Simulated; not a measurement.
# C3H4O4: geometry and frequencies at several levels, part 2 of 3

The task, for C3H4O4: geometry and frequencies at several levels.

Gaussian bases. The steps go on from the part before.

**5. Relaxation, HF/6-31G***

Input file input.yaml:

```yaml
crystal:
  periodic: [false, false, false]
  atoms:
    - { symbol: O, position_ang: [-1.25762566, -0.71544506, -1.22389772] }
    - { symbol: C, position_ang: [-1.19309816, 0.12584676, -0.35203951] }
    - { symbol: O, position_ang: [-2.26462047, 0.5570877, 0.35471272] }
    - { symbol: C, position_ang: [0.08130054, 0.84601715, 0.06020171] }
    - { symbol: C, position_ang: [1.18951454, -0.15511039, 0.34726503] }
    - { symbol: O, position_ang: [1.07770924, -1.11536351, 1.08044328] }
    - { symbol: O, position_ang: [2.33702968, 0.16869973, -0.29462997] }
    - { symbol: H, position_ang: [-3.03118404, 0.05117805, 0.00405923] }
    - { symbol: H, position_ang: [-0.09580391, 1.4485328, 0.97225647] }
    - { symbol: H, position_ang: [0.38284197, 1.52820859, -0.75823662] }
    - { symbol: H, position_ang: [2.98829627, -0.51895181, -0.03099461] }
basis:
  gaussian: { orbitals: "6-31G*" }
hamiltonian:
  xc: hf
relax:
  f_tol: 0.002
  max_steps: 150
```

Started as:

```
$ dft run input.yaml --threads 4 --pin off --max-ram 10240MiB --backend cpu --events-out ev --progress --plain --runs-dir out
```

What it wrote:

```text
Warning: RAYON_NUM_THREADS=4 ignored (pool sized by the plan → 4); use --threads N
The last accepted step is kept in <dir> (removed where the run ends without a failure and the disk answers)
Engine: dft, aarch64-unknown-linux-gnu
Functional definition: HF
  exchange = exact_x
  correlation = 0
1179 factors; integrals over basis functions are off by at most 3.1e-4 eV
mean field evaluation 1: about -11296.9962 eV, gradient 5.9e1 eV
mean field evaluation 2: about -11297.1038 eV, gradient 5.9e1 eV
mean field evaluation 4: about -11303.7976 eV, gradient 5.2e0 eV
mean field evaluation 8: about -11303.9068 eV, gradient 6.6e-1 eV
mean field -11303.91028954 eV, -415.4110410750 hartree, gradient 1.9e-5 eV, S^2 0.000000; 0 other end points of the search recorded, 0 dependent functions left out
the calculation of the forces begins
reference -11303.91028954 eV, -415.4110410750 hartree; 27, 27 occupied and 86, 86 virtual orbitals, 1179 factors
relax step   1: F+E_penalty+E_count = -11303.91028954 eV  Δ(F+E_penalty+E_count) = +0.000e0 eV  max|allowed force component| = 2.370e0 eV/Å  Δτ_max = 0.0000 Å  (39 SCF iters, accepted)
these checks for a lower state are left out or cut short: starts, cluster_reference, orbital_swaps, neighbouring_geometries, increment
1179 factors; integrals over basis functions are off by at most 2.9e-4 eV
mean field evaluation 16: about -11303.9580 eV, gradient 5.0e-2 eV
mean field -11304.11674239 eV, -415.4186280772 hartree, gradient 1.9e-5 eV, S^2 0.000000; 0 other end points of the search recorded, 0 dependent functions left out
the calculation of the forces begins
reference -11304.11674239 eV, -415.4186280772 hartree; 27, 27 occupied and 86, 86 virtual orbitals, 1179 factors
relax step   2: F+E_penalty+E_count = -11304.11674239 eV  Δ(F+E_penalty+E_count) = -2.065e-1 eV  max|allowed force component| = 5.162e-1 eV/Å  Δτ_max = 0.0324 Å  (37 SCF iters, accepted)
these checks for a lower state are left out or cut short: starts, cluster_reference, orbital_swaps, neighbouring_geometries, increment
1179 factors; integrals over basis functions are off by at most 2.8e-4 eV
mean field -11304.12114496 eV, -415.4187898688 hartree, gradient 1.8e-5 eV, S^2 0.000000; 0 other end points of the search recorded, 0 dependent functions left out
the calculation of the forces begins
reference -11304.12114496 eV, -415.4187898688 hartree; 27, 27 occupied and 86, 86 virtual orbitals, 1179 factors
relax step   3: F+E_penalty+E_count = -11304.12114496 eV  Δ(F+E_penalty+E_count) = -4.403e-3 eV  max|allowed force component| = 4.905e-1 eV/Å  Δτ_max = 0.0241 Å  (36 SCF iters, accepted)
[... from here on, the SCF cycles and remarks between the steps are left out ...]
relax step   4: F+E_penalty+E_count = -11304.13012013 eV  Δ(F+E_penalty+E_count) = -8.975e-3 eV  max|allowed force component| = 9.742e-2 eV/Å  Δτ_max = 0.0167 Å  (36 SCF iters, accepted)
relax step   5: F+E_penalty+E_count = -11304.13144524 eV  Δ(F+E_penalty+E_count) = -1.325e-3 eV  max|allowed force component| = 4.113e-2 eV/Å  Δτ_max = 0.0324 Å  (37 SCF iters, accepted)
relax step   6: F+E_penalty+E_count = -11304.13197387 eV  Δ(F+E_penalty+E_count) = -5.286e-4 eV  max|allowed force component| = 2.809e-2 eV/Å  Δτ_max = 0.0334 Å  (36 SCF iters, accepted)
relax step   7: F+E_penalty+E_count = -11304.13216434 eV  Δ(F+E_penalty+E_count) = -1.905e-4 eV  max|allowed force component| = 1.673e-2 eV/Å  Δτ_max = 0.0159 Å  (38 SCF iters, accepted)
relax step   8: F+E_penalty+E_count = -11304.13230637 eV  Δ(F+E_penalty+E_count) = -1.420e-4 eV  max|allowed force component| = 1.708e-2 eV/Å  Δτ_max = 0.0273 Å  (37 SCF iters, accepted)
relax step   9: F+E_penalty+E_count = -11304.13245162 eV  Δ(F+E_penalty+E_count) = -1.452e-4 eV  max|allowed force component| = 4.608e-2 eV/Å  Δτ_max = 0.0285 Å  (38 SCF iters, accepted)
relax step  10: F+E_penalty+E_count = -11304.13239594 eV  Δ(F+E_penalty+E_count) = +5.568e-5 eV  max|allowed force component| = 1.500e-1 eV/Å  Δτ_max = 0.0581 Å  (36 SCF iters, rejected (line search))
relax step  11: F+E_penalty+E_count = -11304.13292369 eV  Δ(F+E_penalty+E_count) = -4.721e-4 eV  max|allowed force component| = 7.203e-2 eV/Å  Δτ_max = 0.0280 Å  (38 SCF iters, accepted)
relax step  12: F+E_penalty+E_count = -11304.13051064 eV  Δ(F+E_penalty+E_count) = +2.413e-3 eV  max|allowed force component| = 3.624e-1 eV/Å  Δτ_max = 0.0976 Å  (36 SCF iters, rejected (line search))
relax step  13: F+E_penalty+E_count = -11304.12805136 eV  Δ(F+E_penalty+E_count) = +4.872e-3 eV  max|allowed force component| = 3.570e-1 eV/Å  Δτ_max = 0.0488 Å  (37 SCF iters, rejected (line search))
relax step  14: F+E_penalty+E_count = -11304.13380778 eV  Δ(F+E_penalty+E_count) = -8.841e-4 eV  max|allowed force component| = 4.626e-2 eV/Å  Δτ_max = 0.0244 Å  (38 SCF iters, accepted)
relax step  15: F+E_penalty+E_count = -11304.13555268 eV  Δ(F+E_penalty+E_count) = -1.745e-3 eV  max|allowed force component| = 5.713e-2 eV/Å  Δτ_max = 0.0489 Å  (36 SCF iters, accepted)
relax step  16: F+E_penalty+E_count = -11304.13784609 eV  Δ(F+E_penalty+E_count) = -2.293e-3 eV  max|allowed force component| = 1.947e-1 eV/Å  Δτ_max = 0.0731 Å  (36 SCF iters, accepted)
relax step  17: F+E_penalty+E_count = -11304.13904936 eV  Δ(F+E_penalty+E_count) = -1.203e-3 eV  max|allowed force component| = 3.085e-1 eV/Å  Δτ_max = 0.0584 Å  (36 SCF iters, accepted)
relax step  18: F+E_penalty+E_count = -11304.14136235 eV  Δ(F+E_penalty+E_count) = -2.313e-3 eV  max|allowed force component| = 2.448e-1 eV/Å  Δτ_max = 0.0264 Å  (38 SCF iters, accepted)
relax step  19: F+E_penalty+E_count = -11304.14875216 eV  Δ(F+E_penalty+E_count) = -7.390e-3 eV  max|allowed force component| = 1.161e-1 eV/Å  Δτ_max = 0.1237 Å  (36 SCF iters, accepted)
relax step  20: F+E_penalty+E_count = -11304.16634221 eV  Δ(F+E_penalty+E_count) = -1.759e-2 eV  max|allowed force component| = 2.309e-1 eV/Å  Δτ_max = 0.1999 Å  (42 SCF iters, accepted)
relax step  21: F+E_penalty+E_count = -11304.10796212 eV  Δ(F+E_penalty+E_count) = +5.838e-2 eV  max|allowed force component| = 1.855e0 eV/Å  Δτ_max = 0.1951 Å  (43 SCF iters, rejected (line search))
relax step  22: F+E_penalty+E_count = -11304.17339459 eV  Δ(F+E_penalty+E_count) = -7.052e-3 eV  max|allowed force component| = 7.551e-2 eV/Å  Δτ_max = 0.0976 Å  (36 SCF iters, accepted)
relax step  23: F+E_penalty+E_count = -11304.17499679 eV  Δ(F+E_penalty+E_count) = -1.602e-3 eV  max|allowed force component| = 2.785e-1 eV/Å  Δτ_max = 0.0975 Å  (35 SCF iters, accepted)
relax step  24: F+E_penalty+E_count = -11304.17609215 eV  Δ(F+E_penalty+E_count) = -1.095e-3 eV  max|allowed force component| = 3.256e-1 eV/Å  Δτ_max = 0.0489 Å  (38 SCF iters, accepted)
relax step  25: F+E_penalty+E_count = -11304.18148774 eV  Δ(F+E_penalty+E_count) = -5.396e-3 eV  max|allowed force component| = 2.204e-1 eV/Å  Δτ_max = 0.0740 Å  (35 SCF iters, accepted)
relax step  26: F+E_penalty+E_count = -11304.18310947 eV  Δ(F+E_penalty+E_count) = -1.622e-3 eV  max|allowed force component| = 3.083e-2 eV/Å  Δτ_max = 0.0403 Å  (37 SCF iters, accepted)
relax step  27: F+E_penalty+E_count = -11304.18345674 eV  Δ(F+E_penalty+E_count) = -3.473e-4 eV  max|allowed force component| = 7.231e-2 eV/Å  Δτ_max = 0.0318 Å  (37 SCF iters, accepted)
relax step  28: F+E_penalty+E_count = -11304.18356612 eV  Δ(F+E_penalty+E_count) = -1.094e-4 eV  max|allowed force component| = 4.865e-2 eV/Å  Δτ_max = 0.0119 Å  (38 SCF iters, accepted)
relax step  29: F+E_penalty+E_count = -11304.18358398 eV  Δ(F+E_penalty+E_count) = -1.785e-5 eV  max|allowed force component| = 4.342e-2 eV/Å  Δτ_max = 0.0141 Å  (37 SCF iters, accepted)
relax step  30: F+E_penalty+E_count = -11304.18363957 eV  Δ(F+E_penalty+E_count) = -5.559e-5 eV  max|allowed force component| = 1.803e-2 eV/Å  Δτ_max = 0.0018 Å  (29 SCF iters, accepted)
these checks for a lower state are left out or cut short: starts, cluster_reference, orbital_swaps, neighbouring_geometries, increment
1179 factors; integrals over basis functions are off by at most 2.9e-4 eV
mean field evaluation 224: about -11304.1836 eV, gradient 2.0e-5 eV
mean field -11304.18364522 eV, -415.4210867109 hartree, gradient 2.0e-5 eV, S^2 0.000000; 0 other end points of the search recorded, 0 dependent functions left out
the calculation of the forces begins
reference -11304.18364522 eV, -415.4210867109 hartree; 27, 27 occupied and 86, 86 virtual orbitals, 1179 factors
relax step  31: F+E_penalty+E_count = -11304.18364522 eV  Δ(F+E_penalty+E_count) = -5.652e-6 eV  max|allowed force component| = 9.927e-4 eV/Å  Δτ_max = 0.0015 Å  (28 SCF iters, accepted)
1179 factors; integrals over basis functions are off by at most 2.9e-4 eV
mean field -11304.18364522 eV, -415.4210867109 hartree, gradient 2.0e-5 eV, S^2 0.000000; 1 other end points of the search recorded, 0 dependent functions left out
the calculation of the forces begins
reference -11304.18364522 eV, -415.4210867109 hartree; 27, 27 occupied and 86, 86 virtual orbitals, 1179 factors
Total energy: -11304.18364522 eV, -415.4210867109 hartree
Atom 0 at    -1.781332    -0.038271    -1.450253 Å, force    -0.000118     0.000244    -0.000152 eV/Å
Atom 1 at    -1.265292     0.256543    -0.425744 Å, force    -0.000530    -0.000606    -0.000396 eV/Å
Atom 2 at    -1.861218     0.145297     0.753218 Å, force    -0.000065     0.000254     0.000551 eV/Å
Atom 3 at     0.125395     0.827317    -0.297002 Å, force    -0.000313     0.000050     0.000230 eV/Å
Atom 4 at     1.098986    -0.200600     0.228345 Å, force     0.000492    -0.000409     0.000980 eV/Å
Atom 5 at     0.861135    -1.347831     0.403794 Å, force     0.000106     0.000993    -0.000416 eV/Å
Atom 6 at     2.287804     0.342048     0.456702 Å, force     0.000199     0.000058    -0.000550 eV/Å
Atom 7 at    -2.714636    -0.257867     0.624707 Å, force     0.000318    -0.000066    -0.000427 eV/Å
Atom 8 at     0.123878     1.679839     0.371095 Å, force     0.000628    -0.000284     0.000384 eV/Å
Atom 9 at     0.463272     1.154884    -1.271424 Å, force    -0.000368    -0.000087    -0.000610 eV/Å
Atom 10 at     2.876368    -0.340659     0.765702 Å, force    -0.000349    -0.000146     0.000406 eV/Å
Dipole moment:     0.250361     0.361715     0.300734 e Å
```

Wall time 30 s (4 threads of Arm Neoverse V1, shared host); peak memory 0.24 GiB.

The steps of the relaxation:

```
step  energy from step 1 (eV)  largest force component (eV/Å)
   1                   0.0000                          2.3696
   2                  -0.2065                          0.5162
   3                  -0.2109                          0.4905
   4                  -0.2198                          0.0974
   5                  -0.2212                          0.0411
   6                  -0.2217                          0.0281
   7                  -0.2219                          0.0167
   8                  -0.2220                          0.0171
   9                  -0.2222                          0.0461
  10                  -0.2221                          0.1500
  11                  -0.2226                          0.0720
  12                  -0.2202                          0.3624
  13                  -0.2178                          0.3570
  14                  -0.2235                          0.0463
  15                  -0.2253                          0.0571
  16                  -0.2276                          0.1947
  17                  -0.2288                          0.3085
  18                  -0.2311                          0.2448
  19                  -0.2385                          0.1161
  20                  -0.2561                          0.2309
  21                  -0.1977                          1.8548
  22                  -0.2631                          0.0755
  23                  -0.2647                          0.2785
  24                  -0.2658                          0.3256
  25                  -0.2712                          0.2204
  26                  -0.2728                          0.0308
  27                  -0.2732                          0.0723
  28                  -0.2733                          0.0487
  29                  -0.2733                          0.0434
  30                  -0.2733                          0.0180
  31                  -0.2734                          0.0010
```

Step 1 is the start. Steps 10, 12, 13, 21 were tried and not accepted.

Before: Bond lengths: O1–C2 1.213 Å, C2–O3 1.354 Å, C2–C4 1.521 Å, C4–C5 1.521 Å, C5–O6 1.213 Å, C5–O7 1.354 Å, O3–H8 0.983 Å, C4–H9 1.107 Å, C4–H10 1.107 Å, O7–H11 0.983 Å. Angles: O1–C2–O3 123.6°, O1–C2–C4 124.6°, O3–C2–C4 111.8°, C2–O3–H8 105.5°, C2–C4–C5 110.5°, C2–C4–H9 110.3°, C2–C4–H10 108.6°, C5–C4–H9 108.6°, C5–C4–H10 110.3°, H9–C4–H10 108.5°, C4–C5–O6 124.6°, C4–C5–O7 111.8°, O6–C5–O7 123.6°, C5–O7–H11 105.5°.

After: Bond lengths: O1–C2 1.184 Å, C2–O3 1.326 Å, C2–C4 1.509 Å, C4–C5 1.510 Å, C5–O6 1.185 Å, C5–O7 1.327 Å, O3–H8 0.953 Å, C4–H9 1.083 Å, C4–H10 1.082 Å, O7–H11 0.953 Å. Angles: O1–C2–O3 123.5°, O1–C2–C4 124.7°, O3–C2–C4 111.7°, C2–O3–H8 108.6°, C2–C4–C5 111.5°, C2–C4–H9 110.4°, C2–C4–H10 109.0°, C5–C4–H9 108.8°, C5–C4–H10 108.5°, H9–C4–H10 108.5°, C4–C5–O6 125.5°, C4–C5–O7 111.1°, O6–C5–O7 123.4°, C5–O7–H11 108.4°.

**6. Frequencies, HF/6-31G***

Input file input.yaml:

```yaml
crystal:
  periodic: [false, false, false]
  atoms:
    - { symbol: O, position_ang: [-1.78133178, -0.03827105, -1.45025315] }
    - { symbol: C, position_ang: [-1.26529215, 0.25654304, -0.42574397] }
    - { symbol: O, position_ang: [-1.86121785, 0.14529686, 0.75321795] }
    - { symbol: C, position_ang: [0.1253948, 0.82731709, -0.29700163] }
    - { symbol: C, position_ang: [1.0989857, -0.2005997, 0.22834462] }
    - { symbol: O, position_ang: [0.86113512, -1.34783116, 0.40379413] }
    - { symbol: O, position_ang: [2.28780412, 0.34204806, 0.45670224] }
    - { symbol: H, position_ang: [-2.71463617, -0.25786705, 0.62470714] }
    - { symbol: H, position_ang: [0.12387757, 1.67983903, 0.37109459] }
    - { symbol: H, position_ang: [0.46327224, 1.15488355, -1.27142378] }
    - { symbol: H, position_ang: [2.87636839, -0.34065868, 0.76570188] }
basis:
  gaussian: { orbitals: "6-31G*" }
hamiltonian:
  xc: hf
phonons: {}
```

Started as:

```
$ dft run input.yaml --threads 4 --pin off --max-ram 10240MiB --backend cpu --events-out ev --progress --plain --runs-dir out
```

What it wrote (excerpt; [...] marks lines left out):

```text
Warning: RAYON_NUM_THREADS=4 ignored (pool sized by the plan → 4); use --threads N
[...]
[... 1 set-up line as earlier in the session ...]
[...]
1174 factors; integrals over basis functions are off by at most 4.4e-4 eV
[...]
mean field -11304.18364633 eV, -415.4210867517 hartree, gradient 1.5e-5 eV, S^2 0.000000; 0 other end points of the search recorded, 0 dependent functions left out
[...]
reference -11304.18364633 eV, -415.4210867517 hartree; 27, 27 occupied and 86, 86 virtual orbitals, 1174 factors
[...]
Atom 9 at     0.463272     1.154884    -1.271424 Å, force    -0.000378    -0.000089    -0.000625 eV/Å
Atom 10 at     2.876368    -0.340659     0.765702 Å, force    -0.000342    -0.000139     0.000404 eV/Å
Dipole moment:     0.250362     0.361716     0.300735 e Å
Vibrations: 47.17 76.92 171.53 396.30 439.77 562.52 576.11 658.25 683.37 715.63 818.55 988.13 1002.29 1069.98 1287.35 1311.16 1373.28 1430.14 1514.21 1574.84 1599.61 2039.55 2056.36 3260.34 3314.43 4048.44 4053.79 cm⁻¹, zero-point energy 2.298049 eV
```

It took 50 s on 4 threads of Arm Neoverse V1, shared host; peak memory 0.24 GiB.

Harmonic frequencies (cm⁻¹; negative: imaginary): 47, 77, 172, 396, 440, 563, 576, 658, 683, 716, 819, 988, 1002, 1070, 1287, 1311, 1373, 1430, 1514, 1575, 1600, 2040, 2056, 3260, 3314, 4048, 4054.

**7. Relaxation, LDA/def2-SVP**

Input file input.yaml:

```yaml
crystal:
  periodic: [false, false, false]
  atoms:
    - { symbol: O, position_ang: [-1.25762566, -0.71544506, -1.22389772] }
    - { symbol: C, position_ang: [-1.19309816, 0.12584676, -0.35203951] }
    - { symbol: O, position_ang: [-2.26462047, 0.5570877, 0.35471272] }
    - { symbol: C, position_ang: [0.08130054, 0.84601715, 0.06020171] }
    - { symbol: C, position_ang: [1.18951454, -0.15511039, 0.34726503] }
    - { symbol: O, position_ang: [1.07770924, -1.11536351, 1.08044328] }
    - { symbol: O, position_ang: [2.33702968, 0.16869973, -0.29462997] }
    - { symbol: H, position_ang: [-3.03118404, 0.05117805, 0.00405923] }
    - { symbol: H, position_ang: [-0.09580391, 1.4485328, 0.97225647] }
    - { symbol: H, position_ang: [0.38284197, 1.52820859, -0.75823662] }
    - { symbol: H, position_ang: [2.98829627, -0.51895181, -0.03099461] }
basis:
  gaussian: { orbitals: def2-SVP }
hamiltonian:
  xc: lda
relax:
  f_tol: 0.002
  max_steps: 150
```

Started as:

```
$ dft run input.yaml --threads 4 --pin off --max-ram 10240MiB --backend cpu --events-out ev --progress --plain --runs-dir out
```

What it wrote (excerpt; [...] marks lines left out):

```text
Warning: RAYON_NUM_THREADS=4 ignored (pool sized by the plan → 4); use --threads N
[...]
Functional definition: SPW92
[...]
1278 factors; their error is unknown
[...]
mean field -11269.89709629 eV, -414.1610792780 hartree, gradient 1.1e-5 eV, S^2 0.000000; 0 other end points of the search recorded, 0 dependent functions left out
[...]
reference -11269.89712370 eV, -414.1610802855 hartree; 27, 27 occupied and 91, 91 virtual orbitals, 1278 factors
[...]
Atom 6 at     2.336403     0.226616    -0.240812 Å, force    -0.000305    -0.000125     0.000430 eV/Å
Atom 7 at    -3.025636     0.108069    -0.019427 Å, force     0.000087    -0.000129     0.000081 eV/Å
Atom 8 at    -0.076992     1.428138     0.973883 Å, force     0.000202     0.000057     0.000308 eV/Å
Atom 9 at     0.361397     1.510880    -0.765608 Å, force    -0.000226    -0.000096    -0.000232 eV/Å
Atom 10 at     2.993487    -0.465472     0.005506 Å, force    -0.000151    -0.000122    -0.000114 eV/Å
Dipole moment:     0.044763     0.447443     0.036514 e Å
```

It took 11 s on 4 threads of Arm Neoverse V1, shared host; peak memory 0.15 GiB.

Step by step:

```csv
step,energy from step 1 (eV),largest force component (eV/Å)
1,0.0000,0.7852
2,-0.0324,0.2891
3,-0.0370,0.0993
4,-0.0374,0.0488
5,-0.0376,0.0632
6,-0.0381,0.0239
7,-0.0389,0.0247
8,-0.0392,0.0382
9,-0.0393,0.0180
10,-0.0393,0.0062
11,-0.0393,0.0007
12,-0.0393,0.0008
```

Step 1 is the start.

Before: Bond lengths: O1–C2 1.213 Å, C2–O3 1.354 Å, C2–C4 1.521 Å, C4–C5 1.521 Å, C5–O6 1.213 Å, C5–O7 1.354 Å, O3–H8 0.983 Å, C4–H9 1.107 Å, C4–H10 1.107 Å, O7–H11 0.983 Å. Angles: O1–C2–O3 123.6°, O1–C2–C4 124.6°, O3–C2–C4 111.8°, C2–O3–H8 105.5°, C2–C4–C5 110.5°, C2–C4–H9 110.3°, C2–C4–H10 108.6°, C5–C4–H9 108.6°, C5–C4–H10 110.3°, H9–C4–H10 108.5°, C4–C5–O6 124.6°, C4–C5–O7 111.8°, O6–C5–O7 123.6°, C5–O7–H11 105.5°.

After: Bond lengths: O1–C2 1.206 Å, C2–O3 1.336 Å, C2–C4 1.501 Å, C4–C5 1.501 Å, C5–O6 1.206 Å, C5–O7 1.336 Å, O3–H8 0.986 Å, C4–H9 1.111 Å, C4–H10 1.111 Å, O7–H11 0.986 Å. Angles: O1–C2–O3 123.4°, O1–C2–C4 124.6°, O3–C2–C4 112.0°, C2–O3–H8 105.5°, C2–C4–C5 110.7°, C2–C4–H9 110.2°, C2–C4–H10 109.0°, C5–C4–H9 109.0°, C5–C4–H10 110.2°, H9–C4–H10 107.8°, C4–C5–O6 124.6°, C4–C5–O7 112.0°, O6–C5–O7 123.4°, C5–O7–H11 105.5°.

**8. Frequencies, LDA/def2-SVP**

Input file input.yaml:

```yaml
crystal:
  periodic: [false, false, false]
  atoms:
    - { symbol: O, position_ang: [-1.26020812, -0.79425198, -1.1099429] }
    - { symbol: C, position_ang: [-1.18972994, 0.10971616, -0.31533921] }
    - { symbol: O, position_ang: [-2.2518225, 0.61943954, 0.31397615] }
    - { symbol: C, position_ang: [0.07889021, 0.81995775, 0.05726837] }
    - { symbol: C, position_ang: [1.18331512, -0.1650964, 0.30768954] }
    - { symbol: O, position_ang: [1.06525483, -1.17729526, 0.95194534] }
    - { symbol: O, position_ang: [2.33640344, 0.22661594, -0.24081183] }
    - { symbol: H, position_ang: [-3.02563561, 0.10806873, -0.01942666] }
    - { symbol: H, position_ang: [-0.07699213, 1.42813816, 0.97388267] }
    - { symbol: H, position_ang: [0.3613973, 1.51087985, -0.7656077] }
    - { symbol: H, position_ang: [2.9934874, -0.46547248, 0.00550625] }
basis:
  gaussian: { orbitals: def2-SVP }
hamiltonian:
  xc: lda
phonons: {}
```

Started as:

```
$ dft run input.yaml --threads 4 --pin off --max-ram 10240MiB --backend cpu --events-out ev --progress --plain --runs-dir out
```

What it wrote (excerpt; [...] marks lines left out):

```text
Warning: RAYON_NUM_THREADS=4 ignored (pool sized by the plan → 4); use --threads N
[...]
[... 1 set-up line as earlier in the session ...]
[...]
1278 factors; their error is unknown
[...]
mean field -11269.93640150 eV, -414.1625237178 hartree, gradient 1.2e-5 eV, S^2 0.000000; 0 other end points of the search recorded, 0 dependent functions left out
[...]
reference -11269.93642858 eV, -414.1625247131 hartree; 27, 27 occupied and 91, 91 virtual orbitals, 1278 factors
[...]
1278 factors; their error is unknown
[...]
WARN: phonons: modes at or below zero, which the zero-point energy, F, S and C_V leave out: 1, the lowest at -17.74 cm⁻¹. A minimum has none, and a first-order saddle one
[...]
Atom 8 at    -0.076992     1.428138     0.973883 Å, force     0.000213     0.000055     0.000310 eV/Å
Atom 9 at     0.361397     1.510880    -0.765608 Å, force    -0.000240    -0.000096    -0.000234 eV/Å
Atom 10 at     2.993487    -0.465472     0.005506 Å, force    -0.000150    -0.000122    -0.000115 eV/Å
Dipole moment:     0.044763     0.447443     0.036514 e Å
Vibrations: -17.74 42.39 154.40 370.60 379.91 530.84 534.13 589.21 678.14 713.98 742.69 908.28 915.46 924.40 1101.18 1144.53 1181.99 1209.39 1326.68 1394.21 1407.13 1846.48 1879.52 3002.28 3067.88 3610.60 3611.10 cm⁻¹, zero-point energy 2.062315 eV
```

Wall time 38 s (4 threads of Arm Neoverse V1, shared host); peak memory 0.15 GiB.

Harmonic frequencies (cm⁻¹; negative: imaginary): -18, 42, 154, 371, 380, 531, 534, 589, 678, 714, 743, 908, 915, 924, 1101, 1145, 1182, 1209, 1327, 1394, 1407, 1846, 1880, 3002, 3068, 3611, 3611.

[end of part 2 of 3]
